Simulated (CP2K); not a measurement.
# ZrNH2F3 (SMILES [NH2][Zr]([F])([F])[F]): PM6

What is the energy difference between two shapes of ZrNH2F3 at PM6? 

The calculation is run with CP2K 2026.2.

5 further runs of the same task are left out: 1 that didn't finish, 4 set aside as unsound or not needed.

### 1 The system as given

ZrNH2F3 has 7 atoms, charge 0, and is taken as a singlet. As SMILES, `[NH2][Zr]([F])([F])[F]`. Geometry: a GFN2-xTB relaxation, a rough one for these elements and not checked as a minimum.

Bond lengths: Zr1–N2 1.997 Å, Zr1–F5 1.862 Å, Zr1–F6 1.862 Å, Zr1–F7 1.862 Å, N2–H3 1.024 Å, N2–H4 1.026 Å. Angles: N2–Zr1–F5 108.0°, N2–Zr1–F6 108.3°, N2–Zr1–F7 109.7°, F5–Zr1–F6 112.1°, F5–Zr1–F7 109.7°, F6–Zr1–F7 109.0°, Zr1–N2–H3 126.4°, Zr1–N2–H4 125.5°, H3–N2–H4 108.1°.

### 2 Energy and gradient at PM6

Contents of mol.inp:

```
&GLOBAL
 PROJECT_NAME mol
 RUN_TYPE ENERGY_FORCE
 PRINT_LEVEL MEDIUM
&END GLOBAL

&FORCE_EVAL
 METHOD Quickstep
 &DFT
  &QS
   METHOD PM6
   EPS_DEFAULT 1.0E-10
   &SE
    &COULOMB
     CUTOFF [angstrom] 50
     RC_RANGE [angstrom] 0
    &END COULOMB
    &EXCHANGE
     CUTOFF [angstrom] 50
     RC_RANGE [angstrom] 0
    &END EXCHANGE
   &END SE
  &END QS
  &POISSON
   PERIODIC NONE
   POISSON_SOLVER ANALYTIC
  &END POISSON
  &SCF
   SCF_GUESS ATOMIC
   EPS_SCF 1.0E-06
   MAX_SCF 80
   ADDED_MOS 4
   &DIAGONALIZATION
    ALGORITHM STANDARD
   &END DIAGONALIZATION
   &MIXING
    METHOD DIRECT_P_MIXING
    ALPHA 0.4
   &END MIXING
   &SMEAR ON
    METHOD FERMI_DIRAC
    ELECTRONIC_TEMPERATURE [K] 300
   &END SMEAR
  &END SCF
  &PRINT
   &MOMENTS
    PERIODIC F
    REFERENCE COM
    MAX_MOMENT 1
   &END MOMENTS
   &MO ON
    ENERGIES T
    OCCUPATION_NUMBERS T
    NDIGITS 6
    &EACH
     QS_SCF 0
    &END EACH
    ADD_LAST NUMERIC
   &END MO
   &HIRSHFELD OFF
   &END HIRSHFELD
  &END PRINT
 &END DFT
 &SUBSYS
  &CELL
   ABC 12.7 13 13.2
   PERIODIC NONE
  &END CELL
  &COORD
   UNIT bohr
   Zr     0.0070487     0.0065196    -1.4593410
   N      0.0244153     0.0361505     2.3138563
   H      1.4389886    -0.6206050     3.4609578
   H     -1.4394233     0.6231372     3.4410212
   F      3.3473664    -0.0346387    -2.5623930
   F     -1.7205200     2.8588722    -2.5805344
   F     -1.6578756    -2.8694168    -2.6135857
  &END COORD
  &TOPOLOGY
   &CENTER_COORDINATES
   &END CENTER_COORDINATES
  &END TOPOLOGY
 &END SUBSYS
 &PRINT
  &FORCES ON
  &END FORCES
 &END PRINT
&END FORCE_EVAL
```

Command:

```
$ OMP_NUM_THREADS=1 cp2k.psmp -i mol.inp -o mol.out
```

The log of the run:

```text
CP2K| version string:                                       CP2K version 2026.2
[...]
 GLOBAL| Method name                                                        CP2K
[...]
 GLOBAL| Run type                                                   ENERGY_FORCE
[...]
                             - Atoms:                                          7
[...]
                             - Spherical basis functions:                     27
[...]
 Number of electrons:                                                         32
[...]
     1 P_Mix/Diag. 0.40E+00    0.0     1.84919113       -56.7391026764 -5.67E+01
[...]
    15 DIIS/Diag.  0.15E-06    0.0     0.00000037       -61.9384441713 -1.46E-11
  *** SCF run converged in    15 steps ***
  Core-core repulsion energy [eV]:                           1992.01307846453233
  Core Hamiltonian energy [eV]:                             -2883.45635601008462
  Two-electron integral energy [eV]:                        -1587.97500455753652
  Electronic energy [eV]:                                   -3677.44385828885288
  Electronic entropic energy:                                  -0.00000000000000
  Fermi energy:                                                 0.00008470783311
  Total energy [eV]:                                        -1685.43077982432078
  Atomic reference energy [eV]:                              1672.66835691102892
  Heat of formation [kcal/mol]:                              -294.30848736089325
[...]
 SE_DIPOLE| Moment [Debye]         -0.04613007      -0.03736005      -2.69242648
 SE_DIPOLE| Derivative [a.u.]       0.00000000       0.00000000       0.00000000
 ENERGY| Total FORCE_EVAL ( QS ) energy [hartree]            -61.938444171344287
 FORCES| Atomic forces [hartree/bohr]
 FORCES|   Atom     x               y               z               |f|
 FORCES|      1  4.05491992E-03  4.30197219E-03 -6.26166934E-03   8.61149483E-03
 FORCES|      2 -6.19380704E-04 -8.78218011E-04  5.76076776E-02   5.76177005E-02
 FORCES|      3 -6.51842140E-03  3.62884536E-03 -8.56572274E-04   7.50946418E-03
 FORCES|      4  7.36879993E-03 -2.35691904E-03 -8.00472411E-04   7.77785548E-03
 FORCES|      5  4.29491064E-02 -1.51639200E-03 -1.53045514E-02   4.56196720E-02
 FORCES|      6 -2.37722261E-02  3.67474452E-02 -1.60116466E-02   4.66032863E-02
 FORCES|      7 -2.34627980E-02 -3.99267337E-02 -1.83727655E-02   4.98217369E-02
 FORCES| Sum     1.38777878E-16  6.93889390E-16 -8.32667268E-17
 FORCES| Total atomic force                                       7.12513251E-16
[...]
```

Wall time 0.4 s (1 thread of Arm Neoverse N1, shared host); peak memory 0.14 GiB.

### 3 The distorted shape

Contents of molecule.inp:

```
&GLOBAL
  PROJECT molecule
  RUN_TYPE ENERGY_FORCE
  PRINT_LEVEL MEDIUM
&END GLOBAL

&FORCE_EVAL
  METHOD QUICKSTEP
  &DFT
    CHARGE 0
    MULTIPLICITY 1
    &QS
      METHOD PM6
      EPS_DEFAULT 1.0E-10
      &SE
        &COULOMB
          CUTOFF [angstrom] 50
          RC_RANGE [angstrom] 0
        &END COULOMB
        &EXCHANGE
          CUTOFF [angstrom] 50
          RC_RANGE [angstrom] 0
        &END EXCHANGE
      &END SE
    &END QS
    &POISSON
      PERIODIC NONE
      POISSON_SOLVER ANALYTIC
    &END POISSON
    &SCF
      SCF_GUESS ATOMIC
      EPS_SCF 1.0E-06
      MAX_SCF 80
      ADDED_MOS 4
      &DIAGONALIZATION
        ALGORITHM STANDARD
      &END DIAGONALIZATION
      &MIXING
        METHOD DIRECT_P_MIXING
        ALPHA 0.4
      &END MIXING
      &SMEAR ON
        METHOD FERMI_DIRAC
        ELECTRONIC_TEMPERATURE [K] 300
      &END SMEAR
    &END SCF
    &PRINT
      &MOMENTS
        PERIODIC F
        REFERENCE COM
        MAX_MOMENT 1
      &END MOMENTS
      &MO ON
        ENERGIES T
        OCCUPATION_NUMBERS T
        NDIGITS 6
        &EACH
          QS_SCF 0
        &END EACH
        ADD_LAST NUMERIC
      &END MO
      &HIRSHFELD OFF
      &END HIRSHFELD
    &END PRINT
  &END DFT
  &SUBSYS
    &CELL
      ABC [angstrom] 12.7 13 13.3
      PERIODIC NONE
    &END CELL
    &COORD
      UNIT bohr
      Zr     0.0169263    -0.0118977    -1.4356155
      N      0.0686367     0.0311635     2.2996172
      H      1.4362334    -0.5871133     3.4917074
      H     -1.4082900     0.5955151     3.4647996
      F      3.3823849    -0.0391646    -2.5722139
      F     -1.7166480     2.8602403    -2.5488626
      F     -1.6774929    -2.8955404    -2.6709502
    &END COORD
    &TOPOLOGY
      &CENTER_COORDINATES
      &END CENTER_COORDINATES
    &END TOPOLOGY
  &END SUBSYS
  &PRINT
    &FORCES ON
    &END FORCES
  &END PRINT
&END FORCE_EVAL
```

Command:

```
$ OMP_NUM_THREADS=1 cp2k.psmp molecule.inp > molecule.out
```

The log of the run:

```text
CP2K| version string:                                       CP2K version 2026.2
[...]
 GLOBAL| Method name                                                        CP2K
[...]
 GLOBAL| Run type                                                   ENERGY_FORCE
[...]
                             - Atoms:                                          7
[...]
                             - Spherical basis functions:                     27
[...]
 Number of electrons:                                                         32
[...]
     1 P_Mix/Diag. 0.40E+00    0.0     1.85192538       -56.7609868959 -5.68E+01
[...]
    15 DIIS/Diag.  0.18E-06    0.0     0.00000029       -61.9404658239 -1.37E-11
  *** SCF run converged in    15 steps ***
  Core-core repulsion energy [eV]:                           1984.66604593820853
  Core Hamiltonian energy [eV]:                             -2884.11129744657046
  Two-electron integral energy [eV]:                        -1572.08108055704474
  Electronic energy [eV]:                                   -3670.15183772509317
  Electronic entropic energy:                                  -0.00000000000000
  Fermi energy:                                                -0.00046290658836
  Total energy [eV]:                                        -1685.48579178688419
  Atomic reference energy [eV]:                              1672.66835691102892
  Heat of formation [kcal/mol]:                              -295.57709345542867
[...]
 SE_DIPOLE| Moment [Debye]          0.01805827      -0.03991781      -3.02949299
 SE_DIPOLE| Derivative [a.u.]       0.00000000       0.00000000       0.00000000
 ENERGY| Total FORCE_EVAL ( QS ) energy [hartree]            -61.940465823857465
 FORCES| Atomic forces [hartree/bohr]
 FORCES|   Atom     x               y               z               |f|
 FORCES|      1  4.65491359E-03 -2.59262219E-03 -2.44897422E-02   2.50626691E-02
 FORCES|      2 -8.59369049E-03  1.20458237E-03  7.13222183E-02   7.18481827E-02
 FORCES|      3  1.56238236E-04  9.77304104E-04  5.48573509E-05   9.91233084E-04
 FORCES|      4  8.89017094E-03 -2.35787738E-03 -6.62714820E-03   1.13363935E-02
 FORCES|      5  3.35900214E-02 -1.39919566E-03 -1.24010983E-02   3.58334275E-02
 FORCES|      6 -2.15202824E-02  3.29596225E-02 -1.41530658E-02   4.18302348E-02
 FORCES|      7 -1.71773713E-02 -2.87918138E-02 -1.37060211E-02   3.62199619E-02
 FORCES| Sum    -2.49800181E-16  7.07767178E-16 -3.60822483E-16
 FORCES| Total atomic force                                       8.32782909E-16
[...]
```

Run time: 0.4 s. Hardware: 1 thread of Arm Neoverse N1, shared host; peak memory 0.14 GiB.

### 4 What came out

Level: PM6.

| quantity | value |
| --- | --- |
| first shape: total energy | -61.93844 Eh |
| first shape: dipole moment | 2.69 D |
| first shape: HOMO energy | -9.68 eV |
| first shape: LUMO energy | 0.88 eV |
| first shape: HOMO–LUMO gap | 10.56 eV |
| first shape: heat of formation at this unrelaxed shape | -294.3 kcal/mol |
| first shape: largest force on an atom | 2.963 eV/Å |
| distorted shape: total energy | -61.94047 Eh |
| distorted shape: dipole moment | 3.03 D |
| distorted shape: HOMO energy | -9.84 eV |
| distorted shape: LUMO energy | 0.87 eV |
| distorted shape: HOMO–LUMO gap | 10.70 eV |
| distorted shape: heat of formation at this unrelaxed shape | -295.6 kcal/mol |
| distorted shape: largest force on an atom | 3.695 eV/Å |
| energy change with the atoms displaced | -0.055 eV |

**Reading.** With the atoms displaced the energy falls by 0.06 eV (1.3 kcal/mol). The first shape isn't relaxed at this level, so the change isn't measured from a minimum. The largest force (first shape) is 2.96 eV/Å: the shape isn't a stationary point for this species at this level.
